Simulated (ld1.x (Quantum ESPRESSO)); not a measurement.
**Se: generating and testing a PAW potential**

Aim: build the potential from the settings below, then test how well it stands in for the atom: other configurations, scattering, ghost states and the plane-wave cutoff that it needs.

Program: ld1.x (Quantum ESPRESSO) 7.5. Reference atom: PBE, scalar-relativistic, spherical and spin-unpolarised. All values are calculated.

### 1 The design

The settings as typed:

```json
{"element": "selenium (Se, Z = 34)", "type": "PAW", "frozen core": "[Ne] 3s2", "valence charge": "22", "reference configuration": "3p6 3d10 4s2 4p4", "partial waves": "4s (bound): rcut 1.30, rcutus 1.65 bohr; 4s channel at 1.6 Ry: rcut 1.30, rcutus 1.65 bohr; 3p (bound): rcut 0.80, rcutus 0.90 bohr; 4p (bound): rcut 0.80, rcutus 0.90 bohr; 3d (bound): rcut 0.80, rcutus 0.95 bohr; 3d channel at -0.6 Ry: rcut 0.80, rcutus 0.95 bohr", "local potential": "all-electron potential smoothed inside 0.75 bohr (lloc = -2)", "core correction": "Bessel-smoothed model core inside 0.65 bohr", "augmentation charge": "BESSEL, radius 0.60 bohr"}
```

### 2 Generating the potential

The input, Se.in:

```
 &input
   title='Se', zed=34., rel=1, dft='PBE', iswitch=3,
   config='[Ar] 3d10 4s2 4p4',
   nld=3, rlderiv=1.80, eminld=-13.0, emaxld=5.0, deld=0.04
 /
 &inputp
   pseudotype=3, lpaw=.true., tm=.true., lloc=-2, rcloc=0.75,
   nlcc=.true., new_core_ps=.true., rcore=0.65,
   which_augfun='BESSEL', rmatch_augfun=0.60,
   file_pseudopw='Se.UPF', file_wfcaegen='ae.wfc', file_wfcncgen='nc.wfc', file_beta='beta', file_chi='chi', file_wfcusgen='us.wfc'
 /
6
4S  1  0   2.00   0.00  1.30  1.65  0.0
4S  1  0   0.00   1.60  1.30  1.65  0.0
3P  2  1   6.00   0.00  0.80  0.90  0.0
4P  3  1   4.00   0.00  0.80  0.90  0.0
3D  3  2  10.00   0.00  0.80  0.95  0.0
3D  3  2   0.00  -0.60  0.80  0.95  0.0
 &test
   configts(1)='3p6 3d10 4s2 4p4'
 /
```

Launch:

```console
$ ld1.x < Se.in > Se.out
```

The output, Se.out (without the banner and most projector matrices):

```text
     Program LD1 v.7.5
     --------------------------- All-electron run ----------------------------

     Se
     scalar relativistic calculation

     atomic number is 34.00
     dft =PBE   lsd =0 sic =0 latt =0  beta=0.20 tr2=1.0E-14
     Exchange-correlation= PBE
                           (   1   4   3   4   0   0   0)
     mesh =1211 r(mesh) =  99.34906 a.u. xmin = -7.00 dx = 0.01250
     1 Ry =  13.60569312 eV, c = 137.03599908

     n l     nl                  e(Ry)          e(Ha)          e(eV)
     1 0     1S 1( 2.00)      -919.1109      -459.5554    -12505.1404
     2 0     2S 1( 2.00)      -118.1270       -59.0635     -1607.1992
     2 1     2P 1( 6.00)      -103.8987       -51.9494     -1413.6139
     3 0     3S 1( 2.00)       -15.6929        -7.8465      -213.5132
     3 1     3P 1( 6.00)       -11.2438        -5.6219      -152.9802
     3 2     3D 1(10.00)        -3.9046        -1.9523       -53.1252
     4 0     4S 1( 2.00)        -1.2706        -0.6353       -17.2871
     4 1     4P 1( 4.00)        -0.4786        -0.2393        -6.5114

     final scf error:  7.2E-15 reached in  37 iterations

     Etot =   -4859.930912 Ry,   -2429.965456 Ha,  -66122.728588 eV

     Ekin =    4959.210068 Ry,    2479.605034 Ha,   67473.490323 eV
     Encl =  -11716.142983 Ry,   -5858.071491 Ha, -159406.246009 eV
     Eh   =    2072.608841 Ry,    1036.304420 Ha,   28199.279851 eV
     Exc  =    -175.606838 Ry,     -87.803419 Ha,   -2389.252753 eV

     normalization and overlap integrals

     s(1S/1S) =  1.000000  <r> =   0.0441  <r2> =    0.0026  r(max) =   0.0287
     s(2S/2S) =  1.000000  <r> =   0.1959  <r2> =    0.0453  r(max) =   0.1651
     s(2P/2P) =  1.000000  <r> =   0.1711  <r2> =    0.0359  r(max) =   0.1318
     s(3S/3S) =  1.000000  <r> =   0.5740  <r2> =    0.3794  r(max) =   0.5021
     s(3P/3P) =  1.000000  <r> =   0.5896  <r2> =    0.4078  r(max) =   0.5021
     s(3D/3D) =  1.000000  <r> =   0.6306  <r2> =    0.4978  r(max) =   0.4544
     s(4S/4S) =  1.000000  <r> =   1.7954  <r2> =    3.7077  r(max) =   1.5085
     s(4P/4P) =  1.000000  <r> =   2.3024  <r2> =    6.2781  r(max) =   1.8196

     ------------------------ End of All-electron run ------------------------

     --------------------- Generating PAW atomic setup --------------------

      Generating local potential from pseudized AE potential:
      Matching radius rcloc =   0.7500
      Enforcing V''(0)=0 (lloc=-2)

      Local pseudo, rcloc= 0.759 Estimated cut-off energy=    54.02 Ry

      Computing core charge for nlcc:

       r > 0.65 : true rho core
      Core charge pseudized with two Bessel functions
      Integrated core pseudo-charge :   2.88
      Wfc-us  4S rcutus= 1.646  Estimated cut-off energy=    16.90 Ry
      Wfc-us  4S rcutus= 1.646  Estimated cut-off energy=    23.15 Ry
      Wfc-us  3P rcutus= 0.904  Estimated cut-off energy=   102.41 Ry
      Wfc-us  4P rcutus= 0.904  Estimated cut-off energy=   188.82 Ry
      Wfc-us  3D rcutus= 0.950  Estimated cut-off energy=   130.35 Ry
      Wfc-us  3D rcutus= 0.950  Estimated cut-off energy=   192.46 Ry

     Required augmentation: BESSEL   radius:    0.600000
     Suggested rho cutoff for augmentation: 270.62 Ry

     Estimated PAW energy = -716.849427 Ryd

     The PAW screened D coefficients
     3.77661     3.62406     0.00000     0.00000     0.00000     0.00000
     3.62406     3.51263     0.00000     0.00000     0.00000     0.00000
     0.00000     0.00000    -5.14554    -0.57882     0.00000     0.00000
     0.00000     0.00000    -0.57882    -0.70496     0.00000     0.00000
     0.00000     0.00000     0.00000     0.00000    -5.64235    -3.22078
     0.00000     0.00000     0.00000     0.00000    -3.22078    -2.06890

     The PAW descreened D coefficients (US)
    -5.04389    -4.68433     0.00000     0.00000     0.00000     0.00000
    -4.68433    -4.34982     0.00000     0.00000     0.00000     0.00000
     0.00000     0.00000     0.20012    -2.60109     0.00000     0.00000
     0.00000     0.00000    -2.60109    -2.42227     0.00000     0.00000
     0.00000     0.00000     0.00000     0.00000    10.09120     5.66189
     0.00000     0.00000     0.00000     0.00000     5.66189     2.96071

     ------------------- End of pseudopotential generation -------------------

     [... the all-electron block is printed once more ...]


     Computing logarithmic derivative in   1.80834
     Computing logarithmic derivative in   1.80834
     Computing the partial wave expansion
     R is outside the sphere for l=    0 j= 0.00
     R is outside the sphere for l=    0 j= 0.00
     R is outside the sphere for l=    1 j= 0.00
     R is outside the sphere for l=    1 j= 0.00
     R is outside the sphere for l=    2 j= 0.00
     R is outside the sphere for l=    2 j= 0.00

     ---------------------- Testing the pseudopotential ----------------------

     Se
     scalar relativistic calculation

     atomic number is 34.00   valence charge is 22.00
     dft = SLA  PW   PBX  PBC   lsd =0 sic =0 latt =0  beta=0.20 tr2=1.0E-14
     mesh =1211 r(mesh) =  99.34906 xmin = -7.00 dx = 0.01250

     n l     nl             e AE (Ry)        e PS (Ry)    De AE-PS (Ry)
     2 1     3P   1( 6.00)      -11.24384      -11.24362       -0.00022
     3 2     3D   1(10.00)       -3.90463       -3.90442       -0.00021
     1 0     4S   1( 2.00)       -1.27058       -1.27058       -0.00000
     3 1     4P   1( 4.00)       -0.47858       -0.47854       -0.00004

     eps = 4.0E-15  iter = 13

     Etot =   -4859.930912 Ry,   -2429.965456 Ha,  -66122.728588 eV
     Etotps =  -716.849339 Ry,    -358.424669 Ha,   -9753.232118 eV

     Ekin =     708.034724 Ry,     354.017362 Ha,    9633.303179 eV
     Encl =   -1752.908354 Ry,    -876.454177 Ha,  -23849.533131 eV
     Ehrt =     503.631732 Ry,     251.815866 Ha,    6852.258793 eV
     Ecxc =    -175.607441 Ry,     -87.803721 Ha,   -2389.260958 eV
     (Ecc =      -5.824429 Ry,      -2.912215 Ha,     -79.245396 eV)

     ---------------------- End of pseudopotential test ----------------------
```

Run time: 2.8 s. Hardware: 1 thread, shared host. (Generation and the later configuration tests together.)

Partial waves on a coarse radial grid (AE all-electron, PS pseudo):

| r (bohr) | 3p AE | 3p PS | 4p AE | 4p PS |
| --- | --- | --- | --- | --- |
| 0.082 | -0.7174 | 0.0771 | 0.1804 | -0.0550 |
| 0.165 | -0.4581 | 0.2919 | 0.1055 | -0.1970 |
| 0.248 | 0.3218 | 0.5892 | -0.0984 | -0.3619 |
| 0.330 | 0.9592 | 0.8919 | -0.2506 | -0.4774 |
| 0.413 | 1.3100 | 1.1376 | -0.3096 | -0.5015 |
| 0.495 | 1.4117 | 1.2740 | -0.2877 | -0.4309 |
| 0.578 | 1.3572 | 1.2901 | -0.2122 | -0.2961 |
| 0.660 | 1.2222 | 1.2039 | -0.1092 | -0.1438 |
| 0.742 | 1.0558 | 1.0554 | 0.0049 | -0.0028 |
| 0.825 | 0.8847 | 0.8853 | 0.1203 | 0.1200 |
| 0.908 | 0.7262 | 0.7262 | 0.2289 | 0.2289 |
| 0.990 | 0.5887 | 0.5887 | 0.3259 | 0.3259 |
| 1.072 | 0.4720 | 0.4720 | 0.4109 | 0.4109 |
| 1.155 | 0.3742 | 0.3742 | 0.4845 | 0.4845 |
| 1.238 | 0.2946 | 0.2946 | 0.5460 | 0.5460 |
| 1.320 | 0.2314 | 0.2314 | 0.5955 | 0.5955 |
| 1.402 | 0.1810 | 0.1810 | 0.6348 | 0.6348 |
| 1.485 | 0.1407 | 0.1407 | 0.6651 | 0.6651 |
| 1.568 | 0.1090 | 0.1090 | 0.6869 | 0.6869 |
| 1.650 | 0.0845 | 0.0845 | 0.7010 | 0.7010 |
| 1.733 | 0.0651 | 0.0651 | 0.7089 | 0.7089 |
| 1.815 | 0.0503 | 0.0503 | 0.7110 | 0.7110 |
| 1.898 | 0.0387 | 0.0387 | 0.7084 | 0.7084 |
| 1.980 | 0.0297 | 0.0297 | 0.7019 | 0.7019 |
| 2.062 | 0.0228 | 0.0228 | 0.6920 | 0.6920 |
| 2.145 | 0.0175 | 0.0175 | 0.6793 | 0.6793 |

(Part 1 of 2 ends here.)
